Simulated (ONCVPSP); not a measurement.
# An ONCV potential for Si, from input to tests

Aim: build the potential from the settings below, then test how well it stands in for the atom: other configurations, scattering, ghost states and the plane-wave cutoff that it needs.

The numbers are computed with ONCVPSP 4.0.1.1 (patched build) (PBE, scalar-relativistic, spin-unpolarised reference atom).

### Step 1. The design

Typed settings, in words:

* element: silicon (Si, Z = 14)
* type: optimised norm-conserving Vanderbilt (ONCV)
* frozen core: [He]
* valence charge: 12
* reference configuration: 2s2 2p6 3s2 3p2
* partial waves: 2s+3s: rc 1.00 bohr, ncon 5, nbas 8, qcut 9.4 1/bohr, 2 projectors; 2p+3p: rc 0.85 bohr, ncon 4, nbas 9, qcut 17.3 1/bohr, 3 projectors, debl 3.6 Ha; d scattering state at 0.28 Ha: rc 0.90 bohr, ncon 4, nbas 8, qcut 12.3 1/bohr, 2 projectors, debl 1.3 Ha
* local potential: polynomial inside 0.80 bohr (lpopt 5, dvloc0 0 Ha)
* core correction: polynomial model core, fcfact 0.45

The nodes and maxima of the atom's own shells, from an earlier all-electron run, set the scale for the radii.

All-electron outer shells of the reference configuration (PBE, scalar-relativistic, ld1.x):

```tsv
shell	level (eV)	outermost node (bohr)	outermost maximum (bohr)
1s	-1785.94	–	0.07
2s	-139.50	0.15	0.45
2p	-95.56	–	0.39
3s	-10.81	0.72	1.80
3p	-4.08	0.72	2.17
```

### Step 2. Generation

The input, Si.dat:

```
# ATOM AND REFERENCE CONFIGURATION
# atsym  z   nc   nv     iexc    psfile
  Si 14.00    1    4        4      upf
#
#   n    l    f
    1    0    2.00
    2    0    2.00
    2    1    6.00
    3    0    2.00
    3    1    2.00
#
# PSEUDOPOTENTIAL AND OPTIMIZATION
# lmax
    2
#
#   l,   rc,      ep,       ncon, nbas, qcut
    0    1.00    0.00    5    8    9.40
    1    0.85    0.00    4    9   17.30
    2    0.90    0.28    4    8   12.30
#
# LOCAL POTENTIAL
# lloc, lpopt,  rc(5),   dvloc0
    4    5    0.80    0.00
#
# VANDERBILT-KLEINMAN-BYLANDER PROJECTORs
# l, nproj, debl
    0    2    1.80
    1    3    3.60
    2    2    1.30
#
# MODEL CORE CHARGE
# icmod, fcfact, rcfact
    1    0.45    0.00
#
# LOG DERIVATIVE ANALYSIS
# epsh1, epsh2, depsh
   -7.00    5.00    0.04
#
# OUTPUT GRID
# rlmax, drl
    6.00    0.01
#
# TEST CONFIGURATIONS
# ncnf
    4
# nvcnf
#   n    l    f
    4
    2    0    2.00
    2    1    6.00
    3    0    2.00
    3    1    1.00
#
    4
    2    0    2.00
    2    1    6.00
    3    0    2.00
    3    1    0.00
#
    4
    2    0    2.00
    2    1    6.00
    3    0    1.00
    3    1    0.00
#
    4
    2    0    2.00
    2    1    5.00
    3    0    2.00
    3    1    2.00
#
```

Run with:

```sh
$ oncvpsp.x < Si.dat > Si.out
```

The output, Si.out (without the consistency checks and plot data):

```text
ONCVPSP  (Optimized Norm-Conservinng Vanderbilt PSeudopotential)
scalar-relativistic version 4.0.1.1, modified

#   n    l    f        energy (Ha)
    1    0    2.00    -6.5631993E+01
    2    0    2.00    -5.1265474E+00
    2    1    6.00    -3.5117357E+00
    3    0    2.00    -3.9736459E-01
    3    1    2.00    -1.4998149E-01

Reference configufation results
  iterations    26
  all-electron total energy (Ha)   -2.89836820D+02

Begin loop to  construct optimized pseudo wave functions
and semi-local pseudopoentials for all angular momenta

Calculating optimized projector #   1

 for l=   0

    Fraction of norm inside rc  0.942207
    Optimizing pswf for qcut=   9.41 a_B^-1,  ecut=  44.29 Ha
    Residual kinetic energy error=  1.24D-04 Ha

    Energy error per electron        Cutoff
         Ha          eV             Ha
         0.01000     0.27211       23.21
         0.00100     0.02721       29.82
         0.00010     0.00272       67.79
         0.00001     0.00027      160.90

Calculating optimized projector #   2

 for l=   0

    Fraction of norm inside rc  0.048237
    Optimizing pswf for qcut=   9.41 a_B^-1,  ecut=  44.29 Ha
    Residual kinetic energy error=  9.91D-05 Ha

    Energy error per electron        Cutoff
         Ha          eV             Ha
         0.01000     0.27211       17.24
         0.00100     0.02721       24.11
         0.00010     0.00272       43.97
         0.00001     0.00027      166.14

   Wellstate for l =  1  n =  5
     eigenvalue =   3.4500
     asymptotic potential =   3.9500
     half-point radius =  2.9547

Calculating optimized projector #   1

 for l=   1

    Fraction of norm inside rc  0.875132
    Optimizing pswf for qcut=  17.31 a_B^-1,  ecut= 149.75 Ha
    Residual kinetic energy error=  1.55D-06 Ha

    Energy error per electron        Cutoff
         Ha          eV             Ha
         0.01000     0.27211       93.60
         0.00100     0.02721      112.74
         0.00010     0.00272      128.56
         0.00001     0.00027      139.53

Calculating optimized projector #   2

 for l=   1

    Fraction of norm inside rc  0.023185
    Optimizing pswf for qcut=  17.31 a_B^-1,  ecut= 149.75 Ha
    Residual kinetic energy error=  4.70D-07 Ha

    Energy error per electron        Cutoff
         Ha          eV             Ha
         0.01000     0.27211       67.81
         0.00100     0.02721       93.81
         0.00010     0.00272      114.64
         0.00001     0.00027      131.58

Calculating optimized projector #   3

 for l=   1

    Fraction of norm inside rc  0.032621
    Optimizing pswf for qcut=  17.31 a_B^-1,  ecut= 149.75 Ha
    Residual kinetic energy error=  2.30D-06 Ha

    Energy error per electron        Cutoff
         Ha          eV             Ha
         0.01000     0.27211       78.96
         0.00100     0.02721      104.83
         0.00010     0.00272      124.94
         0.00001     0.00027      140.60

   Wellstate for l =  2  n =  3
     eigenvalue =   0.2800
     asymptotic potential =   0.7800
     half-point radius =  4.8711

   Wellstate for l =  2  n =  4
     eigenvalue =   1.5800
     asymptotic potential =   2.0800
     half-point radius =  3.3287

Calculating optimized projector #   1

 for l=   2

    Fraction of norm inside rc  0.011905
    Optimizing pswf for qcut=  12.32 a_B^-1,  ecut=  75.87 Ha
    Residual kinetic energy error=  1.88D-06 Ha

    Energy error per electron        Cutoff
         Ha          eV             Ha
         0.01000     0.27211       12.12
         0.00100     0.02721       30.17
         0.00010     0.00272       50.81
         0.00001     0.00027       66.37

Calculating optimized projector #   2

 for l=   2

    Fraction of norm inside rc  0.049882
    Optimizing pswf for qcut=  12.32 a_B^-1,  ecut=  75.87 Ha
    Residual kinetic energy error=  1.34D-05 Ha

    Energy error per electron        Cutoff
         Ha          eV             Ha
         0.01000     0.27211       26.15
         0.00100     0.02721       47.14
         0.00010     0.00272       64.21
         0.00001     0.00027       77.53

Construct Vanderbilt / Kleinmman-Bylander projectors

B matrix Hermiticity error, ll=   0
   1   2    4.9720E-04

  Orthonormal projector coefficients  4.8352E+00 -4.5716E-01

B matrix Hermiticity error, ll=   1
   1   2    2.5981E-04
   1   3    5.9379E-04
   2   3   -7.7667E-05

  Orthonormal projector coefficients -2.3392E+01 -9.9373E+00 -1.8222E+00

B matrix Hermiticity error, ll=   2
   1   2    8.6977E-06

  Orthonormal projector coefficients -9.0772E+00 -1.9756E+00

Model core correction analysis
  based on d2Exc/dn_idn_j

d2excae - all-electron derivatives

   -8.295743D-02   -7.436591D-02   -3.790640D-03   -1.905466D-03
   -7.438494D-02   -8.060805D-02   -3.706003D-03   -2.500032D-03
   -3.912641D-03   -3.814858D-03   -3.001161D-04   -1.541929D-04
   -1.960739D-03   -2.549466D-03   -1.548559D-04   -1.097594D-04

d2excps - pseudofunction derivatives with no core correction

   -8.411300D-02   -7.827800D-02   -4.198531D-03   -2.294371D-03
   -7.829715D-02   -8.172286D-02   -3.847841D-03   -2.523895D-03
   -4.320642D-03   -3.956639D-03   -3.442088D-04   -1.756235D-04
   -2.349687D-03   -2.573331D-03   -1.762866D-04   -1.115991D-04

rms 2nd derivative error    1.454896E-03

Polynomial model core charge

d2excps - pseudofunction derivatives with core correction

   -7.590767D-02   -7.703698D-02   -3.475498D-03   -2.214039D-03
   -7.705423D-02   -8.160737D-02   -3.722933D-03   -2.499641D-03
   -3.597309D-03   -3.831717D-03   -2.810220D-04   -1.681947D-04
   -2.269240D-03   -2.549068D-03   -1.688577D-04   -1.097147D-04

rms 2nd derivative error    2.020954E-03

Pseudoatom total energy -101.135038

Diagnostic tests using Vanderbilt-Kleinman-Bylander pseudopotentials
  1 or more projectors used as specified by nproj input data

   l    rcore       rmatch      e in        delta e   norm test  slope test

   0   1.0013478   1.0317509  -5.1265474  -0.0000008   1.0002349   1.0002192
   0   1.0013478   1.0317509  -0.3973646   0.0000105   1.0000441   1.0000413

   1   0.8519998   0.8778683  -3.5117357  -0.0000313   1.0001748   1.0002045
   1   0.8519998   0.8778683  -0.1499815   0.0000127   1.0001032   1.0001067
   1   0.8519998   0.8778683   3.4500185   0.0001217   1.0004066   1.0004066

   2   0.9045223   0.9319856   0.2800000   0.0000528   1.0001160   1.0001160
   2   0.9045223   0.9319856   1.5800000   0.0000757   1.0001495   1.0001495

 Testing for bound ghosts
   n   l    E NL Schr. Eq   E Basis Diag.   E Cutoff

   1   0       -5.126548       -5.126540    262.97
   2   0       -0.397354       -0.160940    262.97

   2   1       -3.511767       -3.511328    689.41
   3   1       -0.149969        0.545966    689.41

 Testing for highly-localized positive-energy ghosts
       l    <radius>/rc     E Basis Diag.   E Cutoff

Test configuration 0

   n   l     f        eae           eps        diff
   1   0  2.0000  -65.63199305
   2   0  2.0000   -5.12654738   -5.12654816   -7.84D-07
   2   1  6.0000   -3.51173570   -3.51176700   -3.13D-05
   3   0  2.0000   -0.39736459   -0.39735413    1.05D-05
   3   1  2.0000   -0.14998149   -0.14996883    1.27D-05

    Total energies and differences
      AE_ref= -2.89836820D+02  AE_tst= -2.89836820D+02  dif=  0.00D+00
      PS_ref= -1.01135038D+02  PS_tst= -1.01135038D+02  dif=  1.42D-13
      PSP excitation error= -1.42D-13

Test configuration 1

   n   l     f        eae           eps        diff
   1   0  2.0000  -65.98789348
   2   0  2.0000   -5.47570426   -5.47562932    7.49D-05
   2   1  6.0000   -3.86146401   -3.86087797    5.86D-04
   3   0  2.0000   -0.69950321   -0.69948617    1.70D-05
   3   1  1.0000   -0.42834919   -0.42830188    4.73D-05

    Total energies and differences
      AE_ref= -2.89836820D+02  AE_tst= -2.89552380D+02  dif=  2.84D-01
      PS_ref= -1.01135038D+02  PS_tst= -1.00850610D+02  dif=  2.84D-01
      PSP excitation error=  1.26D-05

Test configuration 2

   n   l     f        eae           eps        diff
   1   0  2.0000  -66.43699071
   2   0  2.0000   -5.90942986   -5.90934751    8.24D-05
   2   1  6.0000   -4.29635628   -4.29461506    1.74D-03
   3   0  2.0000   -1.04868596   -1.04864318    4.28D-05

    Total energies and differences
      AE_ref= -2.89836820D+02  AE_tst= -2.88964655D+02  dif=  8.72D-01
      PS_ref= -1.01135038D+02  PS_tst= -1.00262950D+02  dif=  8.72D-01
      PSP excitation error=  7.82D-05

Test configuration 3

   n   l     f        eae           eps        diff
   1   0  2.0000  -67.01663042
   2   0  2.0000   -6.46352154   -6.46516356   -1.64D-03
   2   1  6.0000   -4.85157200   -4.85022149    1.35D-03
   3   0  1.0000   -1.45115744   -1.45125854   -1.01D-04

    Total energies and differences
      AE_ref= -2.89836820D+02  AE_tst= -2.87716225D+02  dif=  2.12D+00
      PS_ref= -1.01135038D+02  PS_tst= -9.90144621D+01  dif=  2.12D+00
      PSP excitation error=  1.95D-05

Test configuration 4

   n   l     f        eae           eps        diff
   1   0  2.0000  -67.08579023
   2   0  2.0000   -6.17864423   -6.18458293   -5.94D-03
   2   1  5.0000   -4.60509380   -4.58113941    2.40D-02
   3   0  2.0000   -0.81930146   -0.82008902   -7.88D-04
   3   1  2.0000   -0.51651766   -0.51547439    1.04D-03

    Total energies and differences
      AE_ref= -2.89836820D+02  AE_tst= -2.85792730D+02  dif=  4.04D+00
      PS_ref= -1.01135038D+02  PS_tst= -9.71012639D+01  dif=  4.03D+00
      PSP excitation error=  1.03D-02
```

Wall time 7.8 s (1 thread of Neoverse-N1, shared host).

All-electron and pseudo partial waves u(r) = r·R(r), from the program's wave files:

```
r (bohr)   2p AE   2p PS
   0.050  0.1549  0.0618
   0.100  0.4462  0.2346
   0.150  0.7353  0.4834
   0.200  0.9711  0.7613
   0.250  1.1410  1.0212
   0.300  1.2471  1.2250
   0.350  1.2998  1.3535
   0.400  1.3093  1.4033
   0.450  1.2871  1.3881
   0.500  1.2417  1.3265
   0.550  1.1810  1.2399
   0.600  1.1106  1.1445
   0.650  1.0348  1.0505
   0.700  0.9570  0.9624
   0.750  0.8796  0.8806
   0.800  0.8043  0.8042
   0.850  0.7321  0.7320
   0.900  0.6639  0.6638
   0.950  0.6001  0.6000
   1.000  0.5410  0.5409
   1.050  0.4864  0.4863
   1.100  0.4363  0.4363
   1.150  0.3907  0.3906
   1.200  0.3493  0.3492
   1.250  0.3118  0.3117
   1.300  0.2781  0.2780
```

Densities times 4π (e/bohr³); a dash where the program caps the true core:

```csv
r (bohr),pseudo valence,true core,model core
0.050,55.43,–,794.1
0.150,105.3,340.4,292.9
0.250,136.2,23.68,23.68
0.350,116.6,1.758,1.758
0.450,74.96,0.1355,0.1355
0.550,41.39,0.01087,0.01087
0.650,21.82,0.000882,0.000882
0.750,11.6,7.353e-05,7.353e-05
0.850,6.291,6.136e-06,6.136e-06
0.950,3.556,4.9e-07,4.9e-07
1.050,2.172,5.36e-08,5.36e-08
1.150,1.475,0,0
1.250,1.12,0,0
```

### Step 3. Transferability, from the output's test configurations

The tests as a table, with energies relative to 2s2 2p6 3s2 3p2.

```tsv
valence configuration	charge	ΔE all-electron (eV)	error AE − PS (meV)
2s2 2p6 3s2 3p1	+1	7.740	+0.3
2s2 2p6 3s2 3p0	+2	23.733	+2.1
2s2 2p6 3s1 3p0	+3	57.704	+0.5
2s2 2p5 3s2 3p2	+1	110.045	+280
```

### Step 4. Scattering by logarithmic derivatives

Taken from the files of the generation run. The phase is arctan(r·R′/R) of the radial function R, unwrapped, with energies in Ha. A pole is an energy at which the radial function vanishes at the test radius. The pseudo phase is shifted by a multiple of π to meet the all-electron one at the reference energy. Levels narrower than the energy grid can be missing from the poles. The last column is the largest difference on the grid between −0.5 and +0.5 Ha.

| channel | radius (bohr) | reference (Ha) | poles AE | poles PS | window around the reference with phases within 0.05 rad (Ha) | largest difference near zero (rad) |
| --- | --- | --- | --- | --- | --- | --- |
| s | 1.01 | -0.40 | -4.25 | -4.25 | the whole range | 0.000 |
| p | 0.86 | -0.15 | -1.93 | -1.93 | the whole range | 0.000 |
| d | 0.92 | 0.28 | none | none | the whole range | 0.000 |

Phases (rad) along the scan:

| E (Ha) | s AE | s PS | d AE | d PS |
| --- | --- | --- | --- | --- |
| -6.96 | 0.655 | 0.655 | 1.199 | 1.199 |
| -6.32 | 0.044 | 0.043 | 1.179 | 1.179 |
| -5.68 | -0.872 | -0.872 | 1.155 | 1.155 |
| -5.04 | -1.335 | -1.335 | 1.128 | 1.128 |
| -4.40 | -1.538 | -1.538 | 1.095 | 1.095 |
| -3.76 | -1.655 | -1.655 | 1.057 | 1.057 |
| -3.12 | -1.739 | -1.739 | 1.010 | 1.010 |
| -2.48 | -1.810 | -1.810 | 0.951 | 0.951 |
| -1.84 | -1.878 | -1.878 | 0.876 | 0.876 |
| -1.20 | -1.951 | -1.951 | 0.779 | 0.779 |
| -0.56 | -2.037 | -2.037 | 0.651 | 0.651 |
| 0.08 | -2.146 | -2.146 | 0.479 | 0.479 |
| 0.72 | -2.293 | -2.293 | 0.252 | 0.252 |
| 1.36 | -2.502 | -2.502 | -0.028 | -0.028 |
| 2.00 | -2.799 | -2.800 | -0.328 | -0.328 |
| 2.64 | -3.179 | -3.180 | -0.602 | -0.602 |
| 3.28 | -3.559 | -3.562 | -0.822 | -0.822 |
| 3.92 | -3.858 | -3.862 | -0.989 | -0.989 |
| 4.56 | -4.067 | -4.070 | -1.114 | -1.114 |

### Step 5. Plane-wave cutoff and ghosts

From the same output: the cutoffs (Ha) at which the residual kinetic energy of the hardest occupied pseudo-wave falls to 1 and 0.1 mHa per electron are 113 Ha and 129 Ha.

The program's own ghost test: no bound ghost flagged; no localised positive-energy state flagged.

Cutoff (Ha) at which the first wave of each channel reaches a given error (Ha per electron):

```csv
error,s,p,d
1.0e-02,23.2,93.6,12.1
3.2e-03,26.6,103.8,20.3
1.0e-03,29.8,112.7,30.2
3.2e-04,33.3,120.7,40.9
1.0e-04,67.8,128.6,50.8
3.2e-05,141.5,134.1,59.1
1.0e-05,160.9,139.5,66.4
```

### Step 6. What came out

| quantity | value |
| --- | --- |
| cutoffs for 1 and 0.1 mHa per electron, occupied waves | 113 Ha and 129 Ha |
| bound ghosts | none found |
| GHOST(+) flags | none at low energy |
| largest test error (AE − PS) | +280 meV, for 2s2 2p5 3s2 3p2 |
| largest phase difference near zero energy, channels read | 0.000 rad |
| rms error of d²Exc/dn², without and with the model core | 1.45 and 2.02 mHa |

What this shows: By total energies transferability is fair for so large an energy: the largest error is 280 meV on 110.0 eV, for 2s2 2p5 3s2 3p2. That test lies far up in energy; among those under 40 eV, nearer to bonding, the largest error is 2.1 meV. It counts as very hard, with 113 Ha needed at the looser tolerance. At the looser tolerance the 2p wave is the slowest; 3p needs 94 Ha. The program's ghost test flags no bound state. Near zero energy the phases of the channels with partial waves agree within 0.001 rad. These are tests on the free atom; a crystal test is still owed.
